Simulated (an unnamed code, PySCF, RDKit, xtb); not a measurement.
# AgPHOF3: ranking a sample of isomers, part 2 of 2

A sample of isomers of AgPHOF3 is drawn. Aim: find which of them has the lowest free energy at 298.15 K, then its properties. The sample is small against all isomers, and the most stable one of this formula need not be in it. One structure proposed beforehand is put among the starts (marked given), to see whether the search confirms or beats it.

xtb, the unnamed code and PySCF; isolated molecules.

## (11) c858 at CCSD(T)/def2-SVP

The input, input.yaml:

```yaml
crystal:
  periodic: [false, false, false]
  atoms:
    - symbol: Ag
      position_ang: [0.593029, -0.811660, 0.118959]
    - symbol: F
      position_ang: [-1.696730, 1.346646, -0.840906]
    - symbol: F
      position_ang: [0.446517, 2.411947, -0.671631]
    - symbol: F
      position_ang: [-0.817563, 1.950736, 1.308841]
    - symbol: O
      position_ang: [1.473914, -2.558259, 0.278025]
    - symbol: P
      position_ang: [-0.360147, 1.227349, -0.014996]
    - symbol: H
      position_ang: [1.002275, -3.239197, -0.214378]
basis:
  gaussian:
    orbitals: def2-SVP
correlation:
  method: ccsd_t
  frozen_orbitals: {P: 5, H: 0, O: 1, F: 1, Ag: 0}
```

Started as:

```
$ dft run input.yaml --threads 2 --pin off --max-ram 5220MiB --events-out events.jsonl --progress --plain --runs-dir runs
```

Log, shortened:

```text
Warning: RAYON_NUM_THREADS=2 ignored (pool sized by the plan → 2); use --threads N
Functional definition: HF
  name "HF"
[...]
1049 factors; integrals over basis functions are off by at most 6.0e-4 eV
[...]
mean field -23407.80414320 eV, -860.2209358829 hartree, gradient 2.2e-6 eV, S^2 0.000000; 0 other end points of the search recorded, 0 dependent functions left out
9 core orbitals not correlated: weight in the atoms' cores, before any rotation towards them, 1.000 or more for the frozen orbitals, at most 0.000 for the correlated occupied ones
reference -23407.80414320 eV, -860.2209358829 hartree; 26, 26 occupied and 75, 75 virtual orbitals, 1049 factors
second order -33.65123028 eV of doubles, -0.00000000 eV of singles
cycle   1  -32.37982840 eV  change     1.3e0 eV  update   1.8e-1
[...]
cycle  12  -33.40788521 eV  change    4.5e-5 eV  update   1.5e-5
perturbative correction -0.83783853 eV, -0.0307899981 hartree
Total energy: -23442.04986694 eV, -861.4794430180 hartree
```

Run time: 15 s. Hardware: 2 threads of Intel Xeon 6975P-C (Granite Rapids), shared host; peak memory 0.68 GiB.

## (12) Putting it together

Energies in kcal/mol from c674; G adds the thermal terms to the CCSD(T)/def2-SVP + MP2/def2-TZVPP - MP2/def2-SVP energy.

```csv
label,SMILES,spin,PBE0-D4/def2-SVP,HF/def2-SVP,MP2/def2-SVP,CCSD(T)/def2-SVP + MP2/def2-TZVPP - MP2/def2-SVP,G,share at equilibrium,T1
c674,[O][P]([F])([F])[Ag][FH] ‡,singlet,0.0,0.0,0.0,0.0,0.0,100.0 %,0.019
c858,[OH][Ag][P]([F])([F])[F] ‡,singlet,7.5,21.5,8.4,4.3,5.5,< 0.1 %,0.019
c617b,[OH][P]([F])([F])([F])[Ag] ‡,singlet,2.5,5.7,10.8,8.5,12.3,< 0.1 %,0.020
```

‡ marks the bonded skeleton alone, with all bonds drawn single: no Lewis structure was assigned that passes a check against the bond lengths.

Lowest found: c674, `[O][P]([F])([F])[Ag][FH]` ‡, a singlet of point group Cs. Bond lengths: Ag1–F2 2.300 Å, Ag1–P6 2.331 Å, F3–P6 1.609 Å, F4–P6 1.609 Å, O5–P6 1.476 Å, F2–H7 0.928 Å. Angles: F2–Ag1–P6 173.2°, Ag1–P6–F3 106.5°, Ag1–P6–F4 106.5°, Ag1–P6–O5 120.3°, F3–P6–F4 96.2°, F3–P6–O5 112.3°, F4–P6–O5 112.3°, Ag1–F2–H7 118.3°.

```xyz
7

Ag    0.5465   -0.6644    0.1536
F     1.5833   -2.7103    0.3295
F     0.2448    2.3357   -0.8758
F    -0.7425    2.0212    1.2830
O    -2.0525    1.2037   -0.7632
P    -0.7151    1.2739   -0.1414
H     1.1354   -3.4598    0.0144
```

‡ marks the bonded skeleton alone, with all bonds drawn single: no Lewis structure was assigned that passes a check against the bond lengths.

## (13) Density, orbitals and dipole (PBE0/def2-TZVPD)

The input, input.yaml:

```yaml
basis:
  gaussian: {orbitals: def2-TZVPD}
crystal:
  periodic: [false, false, false]
  atoms:
    - {symbol: Ag, position_ang: [0.546508, -0.664388, 0.153594]}
    - {symbol: F, position_ang: [1.583298, -2.710284, 0.329455]}
    - {symbol: F, position_ang: [0.244770, 2.335707, -0.875790]}
    - {symbol: F, position_ang: [-0.742456, 2.021186, 1.282961]}
    - {symbol: O, position_ang: [-2.052453, 1.203748, -0.763189]}
    - {symbol: P, position_ang: [-0.715096, 1.273855, -0.141427]}
    - {symbol: H, position_ang: [1.135429, -3.459825, 0.014406]}
hamiltonian: {xc: pbe0}
output: {forces: true, orbitals: {seedname: orbitals}}
```

Started as:

```
$ dft run input.yaml --threads 2 --pin off --max-ram 5220MiB --events-out events.jsonl --progress --plain --runs-dir runs
```

Log, shortened:

```text
Warning: RAYON_NUM_THREADS=2 ignored (pool sized by the plan → 2); use --threads N
[... 2 set-up lines as earlier in the session ...]
[...]
1504 factors; their error is unknown
[...]
mean field -23497.63467616 eV, -863.5221470801 hartree, gradient 5.4e-5 eV, S^2 0.000000; 0 other end points of the search recorded, 0 dependent functions left out
[...]
reference -23497.63473099 eV, -863.5221490951 hartree; 35, 35 occupied and 217, 217 virtual orbitals, 1504 factors
Total energy: -23497.63473099 eV, -863.5221490951 hartree
Atom 0 at     0.546508    -0.664388     0.153594 Å, force    -0.095427     0.154534    -0.021558 eV/Å
Atom 1 at     1.583298    -2.710284     0.329455 Å, force     0.028698    -0.196900    -0.015581 eV/Å
Atom 2 at     0.244770     2.335707    -0.875790 Å, force    -0.577383    -0.557214     0.390774 eV/Å
Atom 3 at    -0.742456     2.021186     1.282961 Å, force    -0.030254    -0.382294    -0.805244 eV/Å
Atom 4 at    -2.052453     1.203748    -0.763189 Å, force     0.942613     0.093640     0.444387 eV/Å
Atom 5 at    -0.715096     1.273855    -0.141427 Å, force    -0.316487     0.862461    -0.018664 eV/Å
Atom 6 at     1.135429    -3.459825     0.014406 Å, force     0.048240     0.025774     0.025886 eV/Å
Dipole moment:     0.928565    -1.672830     0.180719 e Å
```

Run time: 6 s. Hardware: 2 threads of Intel Xeon 6975P-C (Granite Rapids), shared host; peak memory 0.8 GiB.

## (14) Frequencies after a tight-binding relaxation (GFN2-xTB)

The input, start.xyz:

```xyz
7
c674
Ag     0.546508    -0.664388     0.153594
F      1.583298    -2.710284     0.329455
F      0.244770     2.335707    -0.875790
F     -0.742456     2.021186     1.282961
O     -2.052453     1.203748    -0.763189
P     -0.715096     1.273855    -0.141427
H      1.135429    -3.459825     0.014406
```

Started as:

```
$ xtb start.xyz --gfn 2 --ohess tight
```

Log, shortened:

```text
* xtb version 6.7.1
[...]
          :  # basis functions                  37          :
[...]
          :  # electrons                        44          :
[...]
          :  Hamiltonian                  GFN2-xTB          :
[...]
          :  net charge                          0          :
          :  unpaired electrons                  0          :
[...]
   *** convergence criteria satisfied after 12 iterations ***
[...]
   *** GEOMETRY OPTIMIZATION CONVERGED AFTER 43 ITERATIONS ***
[...]
   *** convergence criteria satisfied after 3 iterations ***
[...]
         ::                     SUMMARY                     ::
         :::::::::::::::::::::::::::::::::::::::::::::::::::::
         :: total energy             -25.319877956988 Eh    ::
         :: gradient norm              0.000096066341 Eh/a0 ::
         :: HOMO-LUMO gap              5.620386412142 eV    ::
         ::.................................................::
         :: SCC energy               -25.386721242380 Eh    ::
         :: -> isotropic ES            0.081891689951 Eh    ::
         :: -> anisotropic ES          0.008061366596 Eh    ::
         :: -> anisotropic XC         -0.009151243949 Eh    ::
         :: -> dispersion             -0.004447575611 Eh    ::
         :: repulsion energy           0.066843285391 Eh    ::
         :: add. restraining           0.000000000000 Eh    ::
         :: total charge              -0.000000000000 e     ::
         :::::::::::::::::::::::::::::::::::::::::::::::::::::
[...]
        22        2.0000           -0.4026941             -10.9579 (HOMO)
        23                         -0.1961487              -5.3375 (LUMO)
[...]
     #   Z          covCN         q      C6AA      α(0)
     1  47 Ag       1.285     0.293   248.906    32.628
     2   9 F        1.096    -0.312    12.451     4.170
     3   9 F        0.740    -0.214    11.386     3.985
     4   9 F        0.740    -0.214    11.386     3.985
     5   8 O        0.808    -0.340    20.544     6.076
     6  15 P        3.216     0.357   145.331    21.656
     7   1 H        0.740     0.430     0.444     1.053
[...]
          | TOTAL ENERGY              -25.319877956989 Eh   |
          | TOTAL ENTHALPY            -25.289982979994 Eh   |
          | TOTAL FREE ENERGY         -25.337020924105 Eh   |
          | GRADIENT NORM               0.000096072496 Eh/α |
[...]
```

## (15) Electronic excitations (TD-PBE0/def2-SVPD)

An in-house driver calls PySCF's response routines at TD-PBE0/def2-SVPD; it has no typed input.

Log:

```text
coarse grid: 38176 points
cycle   1  E = -861.9565313899  dE = -1.099e+01  |g| = 1.883e+00  |ddm| = 7.700e+00
cycle   2  E = -840.3148194031  dE =  2.164e+01  |g| = 6.609e+00  |ddm| = 8.071e+01
cycle   3  E = -862.4789245465  dE = -2.216e+01  |g| = 1.300e+00  |ddm| = 8.116e+01
cycle   4  E = -862.7767402002  dE = -2.978e-01  |g| = 8.147e-01  |ddm| = 2.738e+00
cycle   5  E = -862.8902107478  dE = -1.135e-01  |g| = 3.268e-01  |ddm| = 1.002e+00
cycle   6  E = -862.9063838968  dE = -1.617e-02  |g| = 1.013e-01  |ddm| = 2.962e-01
cycle   7  E = -862.9083611007  dE = -1.977e-03  |g| = 2.125e-02  |ddm| = 1.232e-01
cycle   8  E = -862.9084366017  dE = -7.550e-05  |g| = 6.385e-03  |ddm| = 2.665e-02
cycle   9  E = -862.9084434357  dE = -6.834e-06  |g| = 2.203e-03  |ddm| = 6.789e-03
final grid: 77760 points
cycle  10  E = -862.9083065946  dE =  4.291e-07  |g| = 2.910e-03  |ddm| = 5.294e-03
cycle  11  E = -862.9083053334  dE =  1.261e-06  |g| = 4.012e-03  |ddm| = 6.076e-03
cycle  12  E = -862.9083080075  dE = -2.674e-06  |g| = 2.020e-04  |ddm| = 3.424e-03
cycle  13  E = -862.9083080140  dE = -6.485e-09  |g| = 3.977e-05  |ddm| = 2.570e-04
cycle  14  E = -862.9083080143  dE = -2.799e-10  |g| = 1.479e-05  |ddm| = 4.540e-05
converged SCF energy = -862.9083080143

Static polarisability (au): isotropic 60.612, principal 49.168 54.026 78.641

Singlet excitations
state   eV       nm        f      main configurations
  1   4.3206    287.0   0.16768   H->L 0.98
  2   5.4569    227.2   0.00053   H-1->L 0.97
  3   5.6167    220.7   0.11807   H->L+2 0.91
  4   5.7497    215.6   0.09580   H->L+1 0.58, H-2->L 0.32
  5   5.8269    212.8   0.07020   H-2->L 0.62, H->L+1 0.32
  6   6.4087    193.5   0.02195   H->L+3 0.94
  7   6.4721    191.6   0.00010   H-3->L 0.95
  8   6.4762    191.4   0.00003   H-4->L 0.94

Triplet excitations (Tamm-Dancoff, eV): 3.5564 4.8614 5.0231
```

The roots found:

```csv
excited state,energy (eV),strength
1,4.321,0.1677
2,5.457,0.0005
3,5.617,0.1181
4,5.750,0.0958
5,5.827,0.0702
6,6.409,0.0220
7,6.472,0.0001
8,6.476,0.0000
```

## (16) The cation at the same geometry (PBE0/def2-TZVPD)

input.yaml: that of step 13 with these lines changed.

```diff
@@ -1,3 +1 @@
-basis:
-  gaussian: {orbitals: def2-TZVPD}
 crystal:
@@ -12,3 +10,6 @@
     - {symbol: H, position_ang: [1.135429, -3.459825, 0.014406]}
+basis:
+  gaussian: {orbitals: def2-TZVPD}
+total_charge: 1
+magnetization: {spin_polarized: true, initial_magnetization: 1}
 hamiltonian: {xc: pbe0}
-output: {forces: true, orbitals: {seedname: orbitals}}
```

Started as:

```
$ dft run input.yaml --threads 2 --pin off --max-ram 5220MiB --events-out events.jsonl --progress --plain --runs-dir runs
```

Log:

```text
Warning: RAYON_NUM_THREADS=2 ignored (pool sized by the plan → 2); use --threads N
[... 2 set-up lines as earlier in the session ...]
  parameter a = 0.25
  parameter kappa = 0.804
  parameter beta = 0.06672455060314922
  exchange = (1 - a)*pbe_x(kappa = kappa, mu = beta*pi^2/3) + a*exact_x
  correlation = pbe_c(beta = beta)
1504 factors; their error is unknown
mean field evaluation 1: about -23473.9205 eV, gradient 7.0e1 eV
mean field evaluation 2: about -23416.0554 eV, gradient 1.3e2 eV
mean field evaluation 4: about -23487.8438 eV, gradient 8.5e0 eV
mean field evaluation 8: about -23488.1349 eV, gradient 5.6e-1 eV
mean field evaluation 16: about -23488.2229 eV, gradient 2.9e-3 eV
mean field -23488.22289218 eV, -863.1762703985 hartree, gradient 5.3e-5 eV, S^2 0.761970; 2 other end points of the search recorded, 0 dependent functions left out
reference -23488.22294321 eV, -863.1762722737 hartree; 35, 34 occupied and 217, 218 virtual orbitals, 1504 factors
Total energy: -23488.22294321 eV, -863.1762722737 hartree
```

Wall time 11 s (2 threads of Intel Xeon 6975P-C (Granite Rapids), shared host); peak memory 1 GiB.

Difference from the parent: 9.41 eV.

## (17) The anion at the same geometry (PBE0/def2-TZVPD)

input.yaml: that of step 16 with these lines changed.

```diff
@@ -12,4 +12,5 @@
   gaussian: {orbitals: def2-TZVPD}
-total_charge: 1
+total_charge: -1
 magnetization: {spin_polarized: true, initial_magnetization: 1}
-hamiltonian: {xc: pbe0}
+hamiltonian: {xc: {name: PBE0}}
+scf: {lower_state_search: "off"}
```

Started as:

```
$ dft run input.yaml --threads 2 --pin off --max-ram 5220MiB --events-out events.jsonl --progress --plain --runs-dir runs
```

Log, shortened:

```text
Warning: RAYON_NUM_THREADS=2 ignored (pool sized by the plan → 2); use --threads N
[... 2 set-up lines as earlier in the session ...]
[...]
1504 factors; their error is unknown
[...]
mean field -23498.46388460 eV, -863.5526199282 hartree, gradient 2.7e-6 eV, S^2 0.751314; 0 other end points of the search recorded, 0 dependent functions left out
reference -23498.46392864 eV, -863.5526215468 hartree; 36, 35 occupied and 216, 217 virtual orbitals, 1504 factors
Total energy: -23498.46392864 eV, -863.5526215468 hartree
Checks for a lower state left out: stability, starts, cluster_reference, orbital_swaps, neighbouring_geometries, increment
```

It took 6.6 s on 2 threads of Intel Xeon 6975P-C (Granite Rapids), shared host; peak memory 0.88 GiB.

Parent less the species with the added electron: 0.83 eV.

## (18) The triplet at the same geometry (PBE0/def2-TZVPD)

input.yaml: that of step 17 with these lines changed.

```diff
@@ -11,6 +11,8 @@
 basis:
-  gaussian: {orbitals: def2-TZVPD}
-total_charge: -1
-magnetization: {spin_polarized: true, initial_magnetization: 1}
-hamiltonian: {xc: {name: PBE0}}
-scf: {lower_state_search: "off"}
+  gaussian:
+    orbitals: def2-TZVPD
+magnetization:
+  spin_polarized: true
+  initial_magnetization: 2
+hamiltonian:
+  xc: pbe0
```

Started as:

```
$ dft run input.yaml --threads 2 --pin off --max-ram 5220MiB --events-out events.jsonl --progress --plain --runs-dir runs
```

Log, shortened:

```text
Warning: RAYON_NUM_THREADS=2 ignored (pool sized by the plan → 2); use --threads N
[... 7 set-up lines as earlier in the session ...]
1504 factors; their error is unknown
mean field evaluation 1: about -23485.7356 eV, gradient 5.1e1 eV
mean field evaluation 2: about -23448.5476 eV, gradient 1.1e2 eV
mean field evaluation 4: about -23493.6740 eV, gradient 6.6e0 eV
mean field evaluation 8: about -23493.8110 eV, gradient 2.6e-1 eV
mean field evaluation 16: about -23493.8963 eV, gradient 1.5e-3 eV
mean field -23493.89631276 eV, -863.3847647589 hartree, gradient 6.6e-5 eV, S^2 2.005919; 0 other end points of the search recorded, 0 dependent functions left out
reference -23493.89636497 eV, -863.3847666776 hartree; 36, 34 occupied and 216, 218 virtual orbitals, 1504 factors
Total energy: -23493.89636497 eV, -863.3847666776 hartree
```

It took 8.4 s on 2 threads of Intel Xeon 6975P-C (Granite Rapids), shared host; peak memory 1 GiB.

It lies 3.74 eV above the singlet.

## (19) What came out

What follows sums up all 2 parts.

```
                                                   quantity                                                                  value
                                     lowest structure found                                [O][P]([F])([F])[Ag][FH] ‡, singlet, Cs
                                              next finalist          [OH][Ag][P]([F])([F])[F] ‡, singlet, 5.5 kcal/mol higher in G
                  share at equilibrium, among the finalists                                                                100.0 %
                                                     funnel  8 starts, 6 minima at GFN2-xTB, 8 screening runs, 3 relaxed, 3 ranked
harmonic wavenumbers, lowest and highest (PBE0-D4/def2-SVP)                                                       38 and 4050 cm⁻¹
                        rotational constants, same geometry                                          0.1473, 0.02696, 0.02672 cm⁻¹
                            dipole moment (PBE0/def2-TZVPD)                                                                 9.23 D
                              HOMO energy (PBE0/def2-TZVPD)                                                               -7.36 eV
                              LUMO energy (PBE0/def2-TZVPD)                                                               -2.31 eV
                            HOMO–LUMO gap (PBE0/def2-TZVPD)                                                                5.05 eV
                      lowest excitation (TD-PBE0/def2-SVPD)                                                    4.32 eV (f = 0.168)
        lowest triplet excitation, same level, Tamm-Dancoff                                                                3.56 eV
                                 vertical ionisation energy                                                                9.41 eV
                                 vertical electron affinity                                                                0.83 eV
                              vertical triplet less singlet                                                               +3.74 eV
```

In words: `[O][P]([F])([F])[Ag][FH]` ‡ comes out lowest. Among the finalists first place is clear (5.5 kcal/mol); structures outside the list aren't covered. PBE0-D4/def2-SVP, HF/def2-SVP and MP2/def2-SVP already put its bonding pattern lowest among the structures in one piece. Spin-orbit coupling, which matters for elements this heavy, is left out. The search beats the structure proposed beforehand. The search is not exhaustive (a finite list of starts, one conformer a finalist), so a lower isomer can't be ruled out. Only 1 drawn pattern was tried, so whole families of isomers are missing, and the result ranks this sample alone.

‡ marks the bonded skeleton alone, with all bonds drawn single: no Lewis structure was assigned that passes a check against the bond lengths.
